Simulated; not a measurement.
# C2H6BS (charge +1): rotation by 180° about the C3–C4 bond, part 2 of 2

How high is the barrier for the rotation by 180° about the C3–C4 bond? Relax the two ends, then run a nudged elastic band between them. SMILES of the start: BSC[CH2+].

RKS r2SCAN-D4/STO-3G. Earlier steps stand in the parts before.

**6. Nudged elastic band**

crystal.atoms is end A as relaxed above, and neb.final_atoms is end B, turned to lie on A. With 9 inner images the band has 11 in all.

Contents of input.yaml:

```yaml
crystal:
  periodic: [false, false, false]
  atoms:
    - { symbol: B, position_ang: [-0.080917, 1.143626, -1.401993] }
    - { symbol: S, position_ang: [-1.097949, 0.500718, 0.026956] }
    - { symbol: C, position_ang: [0.30124, -0.072079, 1.198345] }
    - { symbol: C, position_ang: [-0.218487, -1.170743, 0.331524] }
    - { symbol: H, position_ang: [-0.616698, 1.92662, -2.09296] }
    - { symbol: H, position_ang: [1.010977, 0.731674, -1.526776] }
    - { symbol: H, position_ang: [-0.038141, -0.019996, 2.247095] }
    - { symbol: H, position_ang: [1.282704, 0.378319, 0.975688] }
    - { symbol: H, position_ang: [-0.926904, -1.897417, 0.765033] }
    - { symbol: H, position_ang: [0.384174, -1.520733, -0.522903] }
total_charge: 1
basis:
  gaussian: { orbitals: STO-3G }
hamiltonian:
  xc: r2scan
  dispersion: d4
neb:
  order_check: false
  images: 9
  f_tol: 0.05
  max_iterations: 60
  initial_path: idpp
  final_atoms:
    - { symbol: B, position_ang: [-0.08142333, 1.14278109, -1.40289057] }
    - { symbol: S, position_ang: [-1.09843248, 0.49982637, 0.02639221] }
    - { symbol: C, position_ang: [0.30095012, -0.07192873, 1.19831811] }
    - { symbol: C, position_ang: [-0.21824742, -1.17063139, 0.33140561] }
    - { symbol: H, position_ang: [-0.61615877, 1.92926966, -2.09085873] }
    - { symbol: H, position_ang: [1.01009855, 0.73016971, -1.52823798] }
    - { symbol: H, position_ang: [-0.03849541, -0.01880052, 2.24712166] }
    - { symbol: H, position_ang: [1.2826815, 0.37779807, 0.97590088] }
    - { symbol: H, position_ang: [0.38408594, -1.5204351, -0.52313503] }
    - { symbol: H, position_ang: [-0.92505969, -1.89806016, 0.76599284] }
```

Launch:

```
> dft run input.yaml --threads 1 --pin off --max-ram 2048MiB --backend cpu --events-out ev --progress --plain --runs-dir out
```

Log, shortened:

```text
Warning: RAYON_NUM_THREADS=1 ignored (pool sized by the plan → 1); use --threads N
[...]
Functional definition: r2SCAN
[...]
430 factors; integrals over basis functions are off by at most 1.5e-5 eV
[...]
mean field -13520.97329439 eV, -496.8866037241 hartree, gradient 5.1e-6 eV, S^2 0.000000; 0 other end points of the search recorded, 0 dependent functions left out
[...]
reference -13520.97330033 eV, -496.8866039423 hartree; 19, 19 occupied and 11, 11 virtual orbitals, 430 factors
432 factors; integrals over basis functions are off by at most 5.8e-5 eV
[...]
mean field -13520.97330799 eV, -496.8866042236 hartree, gradient 5.5e-6 eV, S^2 0.000000; 0 other end points of the search recorded, 0 dependent functions left out
[...]
reference -13520.97331392 eV, -496.8866044418 hartree; 19, 19 occupied and 11, 11 virtual orbitals, 432 factors
[...]
Atom 0 at    -0.651414     1.206746    -1.225849 Å, force    -0.000002    -0.000113    -0.000005 eV/Å
Atom 1 at    -0.700062     1.406330     0.542961 Å, force     0.000018     0.000034    -0.000032 eV/Å
Atom 2 at     0.323530    -0.026045     1.002698 Å, force     0.000030    -0.000006    -0.000038 eV/Å
Atom 3 at     0.215706    -1.292221     0.259729 Å, force    -0.000107    -0.000039     0.000116 eV/Å
Atom 4 at    -1.325039     1.889708    -1.893844 Å, force     0.000017     0.000014    -0.000002 eV/Å
Atom 5 at     0.096677     0.407610    -1.661347 Å, force    -0.000030     0.000082     0.000030 eV/Å
Atom 6 at     0.239127    -0.289688     2.094875 Å, force     0.000006    -0.000027    -0.000006 eV/Å
Atom 7 at     1.403713     0.285505     0.946911 Å, force     0.000000     0.000020     0.000007 eV/Å
Atom 8 at    -0.576222    -1.493937    -0.499350 Å, force     0.000035     0.000021    -0.000035 eV/Å
Atom 9 at     0.973982    -2.094018     0.433224 Å, force     0.000032     0.000015    -0.000035 eV/Å
Dipole moment:     0.424618    -0.854896     0.242718 e Å
this run last wrote the band of iteration 39 to <dir>
```

It took 16 min on 1 thread of Intel Xeon Platinum 8259CL at 2.50GHz (Skylake/Cascade Lake), shared host; peak memory 0.12 GiB.

**7. The band, image by image**

The 9 inner images lie between the fixed ends 0 and 10. Energy is taken from image 0, and the path length is the program's own coordinate along the band.

| image | path (Å) | energy (eV) | dihedral S2–C3–C4–H9 (°) | band force (eV/Å) |
| --- | --- | --- | --- | --- |
| 0 | 0.000 | 0.0000 | -101 | - |
| 1 | 1.094 | 0.3207 | -96 | 0.010 |
| 2 | 2.188 | 1.4941 | -75 | 0.046 |
| 3 | 3.283 | 0.2742 | -78 | 0.022 |
| 4 | 4.377 | 1.2099 | -63 | 0.020 |
| 5* | 5.471 | 1.9653 | -9 | 0.000 |
| 6 | 6.072 | 1.9247 | 12 | 0.000 |
| 7 | 6.672 | 1.8752 | 36 | 0.001 |
| 8 | 7.272 | 1.5533 | 60 | 0.000 |
| 9 | 7.872 | 0.5362 | 89 | 0.000 |
| 10 | 8.473 | 0.0000 | 105 | - |

The star marks the climbing image.

image, energy (eV) and a bar:
```
        0      0.000 
        1      0.321 #####
        2      1.494 #######################
        3      0.274 ####
        4      1.210 ##################
        5      1.965 ##############################
        6      1.925 #############################
        7      1.875 #############################
        8      1.553 ########################
        9      0.536 ########
       10      0.000
```

The top of the band by iteration:

| iteration | highest image above image 0 (eV) | largest band force (eV/Å) |
| --- | --- | --- |
| 1 | 6.3264 | 6.242 |
| 4 | 2.4978 | 1.934 |
| 7 | 2.1909 | 0.644 |
| 10 | 2.0546 | 1.048 |
| 13 | 1.9655 | 0.331 |
| 16 | 1.9653 | 0.210 |
| 19 | 1.9653 | 0.134 |
| 22 | 1.9653 | 0.183 |
| 25 | 1.9653 | 0.565 |
| 28 | 1.9653 | 1.026 |
| 31 | 1.9653 | 0.957 |
| 34 | 1.9653 | 0.261 |
| 37 | 1.9653 | 0.080 |
| 39 | 1.9653 | 0.046 |

The band as a trajectory file:

```xyz
10
image=0 dE=0.0000
B    -0.081    1.144   -1.402
S    -1.098    0.501    0.027
C     0.301   -0.072    1.198
C    -0.218   -1.171    0.332
H    -0.617    1.927   -2.093
H     1.011    0.732   -1.527
H    -0.038   -0.020    2.247
H     1.283    0.378    0.976
H    -0.927   -1.897    0.765
H     0.384   -1.521   -0.523
10
image=1 dE=0.3207
B    -0.162    1.039   -1.389
S    -0.892    0.854    0.297
C     0.388   -0.099    1.302
C    -0.183   -0.964    0.225
H    -0.950    1.386   -2.184
H     0.926    0.663   -1.587
H    -0.026   -0.243    2.313
H     1.433    0.247    1.240
H    -1.012   -1.662    0.410
H     0.477   -1.221   -0.626
10
image=2 dE=1.4941
B    -0.347    0.877   -1.188
S    -0.676    1.342    0.508
C     0.366   -0.019    1.220
C     0.002   -0.897    0.049
H    -1.098    1.242   -2.011
H     0.643    0.339   -1.551
H    -0.087   -0.352    2.175
H     1.438    0.218    1.333
H    -1.018   -1.336    0.013
H     0.778   -1.414   -0.548
10
image=3 dE=0.2742
B    -0.653    1.050   -0.936
S    -0.468    1.672    0.646
C     0.364    0.057    1.081
C     0.160   -0.780   -0.218
H    -1.112    1.058   -2.015
H     0.425   -0.109   -1.149
H    -0.153   -0.399    1.947
H     1.424    0.240    1.335
H    -0.869   -1.186   -0.289
H     0.881   -1.602   -0.402
10
image=4 dE=1.2099
B    -0.636    1.214   -1.099
S    -0.689    1.491    0.581
C     0.334    0.027    1.035
C     0.194   -1.005   -0.101
H    -1.116    1.699   -2.061
H     0.249   -0.137   -1.166
H     0.108   -0.347    2.053
H     1.389    0.356    1.037
H    -0.777   -1.463   -0.341
H     0.944   -1.835    0.063
10
image=5 dE=1.9653
B    -0.651    1.207   -1.226
S    -0.700    1.406    0.543
C     0.324   -0.026    1.003
C     0.216   -1.292    0.260
H    -1.325    1.890   -1.894
H     0.097    0.408   -1.661
H     0.239   -0.290    2.095
H     1.404    0.286    0.947
H    -0.576   -1.494   -0.499
H     0.974   -2.094    0.433
10
image=6 dE=1.9247
B    -0.732    1.269   -1.192
S    -0.721    1.367    0.578
C     0.309   -0.083    1.010
C     0.256   -1.356    0.292
H    -1.436    1.995   -1.780
H    -0.012    0.508   -1.720
H     0.399   -0.247    2.108
H     1.360    0.249    0.718
H    -0.268   -1.477   -0.685
H     0.845   -2.225    0.672
10
image=7 dE=1.8752
B    -0.817    1.314   -1.166
S    -0.755    1.287    0.583
C     0.408   -0.134    1.000
C     0.319   -1.409    0.321
H    -1.581    2.053   -1.659
H    -0.104    0.630   -1.798
H     0.556   -0.217    2.093
H     1.347    0.309    0.543
H     0.051   -1.472   -0.760
H     0.577   -2.361    0.844
10
image=8 dE=1.5533
B    -0.878    1.264   -1.132
S    -0.925    0.941    0.605
C     0.642   -0.091    0.962
C     0.314   -1.349    0.308
H    -1.641    2.053   -1.549
H    -0.159    0.650   -1.824
H     0.752   -0.178    2.057
H     1.483    0.435    0.477
H     0.108   -1.416   -0.784
H     0.306   -2.308    0.879
10
image=9 dE=0.5362
B    -0.930    1.176   -1.109
S    -0.959    0.533    0.631
C     0.814   -0.042    0.929
C     0.190   -1.218    0.299
H    -1.713    2.001   -1.418
H    -0.184    0.664   -1.849
H     0.931   -0.127    2.022
H     1.571    0.535    0.389
H     0.175   -1.369   -0.795
H     0.104   -2.154    0.900
10
image=10 dE=0.0000
B    -0.083    1.142   -1.403
S    -1.099    0.499    0.026
C     0.301   -0.071    1.198
C    -0.217   -1.171    0.332
H    -0.618    1.928   -2.092
H     1.009    0.730   -1.529
H    -0.038   -0.018    2.247
H     1.283    0.379    0.976
H     0.385   -1.520   -0.523
H    -0.923   -1.899    0.767
```

**8. Frequencies at the highest image**

The geometry is the highest inner image of the first converged band.

Contents of input.yaml:

```yaml
crystal:
  periodic: [false, false, false]
  atoms:
    - { symbol: B, position_ang: [-0.651414, 1.206746, -1.225849] }
    - { symbol: S, position_ang: [-0.700062, 1.40633, 0.542961] }
    - { symbol: C, position_ang: [0.32353, -0.026045, 1.002698] }
    - { symbol: C, position_ang: [0.215706, -1.292221, 0.259729] }
    - { symbol: H, position_ang: [-1.325039, 1.889708, -1.893844] }
    - { symbol: H, position_ang: [0.096677, 0.40761, -1.661347] }
    - { symbol: H, position_ang: [0.239127, -0.289688, 2.094875] }
    - { symbol: H, position_ang: [1.403713, 0.285505, 0.946911] }
    - { symbol: H, position_ang: [-0.576222, -1.493937, -0.49935] }
    - { symbol: H, position_ang: [0.973982, -2.094018, 0.433224] }
total_charge: 1
basis:
  gaussian: { orbitals: STO-3G }
hamiltonian:
  xc: r2scan
  dispersion: d4
phonons: {}
```

Launch:

```
> dft run input.yaml --threads 1 --pin off --max-ram 2048MiB --backend cpu --events-out ev --progress --plain --runs-dir out
```

Log, shortened:

```text
Warning: RAYON_NUM_THREADS=1 ignored (pool sized by the plan → 1); use --threads N
[...]
[... 1 set-up line as earlier in the session ...]
[...]
427 factors; integrals over basis functions are off by at most 1.7e-5 eV
[...]
mean field -13519.00702040 eV, -496.8143444878 hartree, gradient 5.0e-5 eV, S^2 0.000000; 1 other end points of the search recorded, 0 dependent functions left out
[...]
reference -13519.00702640 eV, -496.8143447080 hartree; 19, 19 occupied and 11, 11 virtual orbitals, 427 factors
[...]
427 factors; integrals over basis functions are off by at most 1.7e-5 eV
mean field -13519.00692256 eV, -496.8143408921 hartree, gradient 6.1e-7 eV, S^2 0.000000; 0 other end points of the search recorded, 0 dependent functions left out
[...]
reference -13519.00692855 eV, -496.8143411123 hartree; 19, 19 occupied and 11, 11 virtual orbitals, 427 factors
[...]
427 factors; integrals over basis functions are off by at most 1.7e-5 eV
[...]
WARN: phonons: modes at or below zero, which the zero-point energy, F, S and C_V leave out: 1, the lowest at -233.85 cm⁻¹. A minimum has none, and a first-order saddle one
[...]
Atom 1 at    -0.700062     1.406330     0.542961 Å, force     0.000182     0.000165    -0.000296 eV/Å
Atom 2 at     0.323530    -0.026045     1.002698 Å, force    -0.000242     0.000002    -0.000129 eV/Å
Atom 3 at     0.215706    -1.292221     0.259729 Å, force    -0.000013    -0.000324     0.000038 eV/Å
Atom 4 at    -1.325039     1.889708    -1.893844 Å, force    -0.000085     0.000004     0.000017 eV/Å
Atom 5 at     0.096677     0.407610    -1.661347 Å, force     0.000013     0.000126     0.000066 eV/Å
Atom 6 at     0.239127    -0.289688     2.094875 Å, force     0.000038    -0.000036    -0.000056 eV/Å
Atom 7 at     1.403713     0.285505     0.946911 Å, force     0.000005     0.000025     0.000088 eV/Å
Atom 8 at    -0.576222    -1.493937    -0.499350 Å, force     0.000150     0.000131     0.000104 eV/Å
Atom 9 at     0.973982    -2.094018     0.433224 Å, force    -0.000009     0.000019    -0.000038 eV/Å
Dipole moment:     0.424619    -0.854895     0.242715 e Å
Vibrations: -233.85 188.80 246.77 438.11 523.05 601.44 748.91 856.79 884.97 928.75 989.96 1026.04 1142.30 1180.91 1315.52 1353.76 1424.10 1545.62 2921.84 3147.52 3169.09 3210.65 3297.54 3476.35 cm⁻¹, zero-point energy 2.146092 eV
```

Wall time 1.8 min (1 thread of Intel Xeon Platinum 8259CL at 2.50GHz (Skylake/Cascade Lake), shared host); peak memory 0.13 GiB.

Of 24 modes, 1 is imaginary by more than 30 cm⁻¹ (234i cm⁻¹).

**9. Results**

This closing draws on all 2 parts.

| quantity | value |
| --- | --- |
| end A | 20 moves, 2.029 eV lower |
| end B | 20 moves, 2.028 eV lower |
| barrier forwards | 1.97 eV |
| barrier backwards | 1.97 eV |
| second end relative to first | 0.000 eV |
| highest image | 5 of 0 to 10, climbing |
| band iterations | 39 |
| imaginary modes at the top | 234i cm⁻¹ |

In words: The barrier from the first end is 1.97 eV, 76 times kT at 300 K. The two ends lie within 1 meV of each other. Image 3 sits in a dip between two rises: the path passes through another minimum, and each half would need a band of its own. The listed dihedral goes from -101° at end A through -9° at the highest image to 105° at end B; the relaxed ends differ by 154° in it rather than the 180° set up, and other torsions can move along the band as well. One imaginary mode, as a first-order saddle point has. These are electronic energies, with no zero-point or thermal terms. So high a top is no free rotation: a twisted double bond has diradical character that a closed-shell reference can't describe, and an inversion is a path of another kind. In so small a basis the energies are only a sketch.
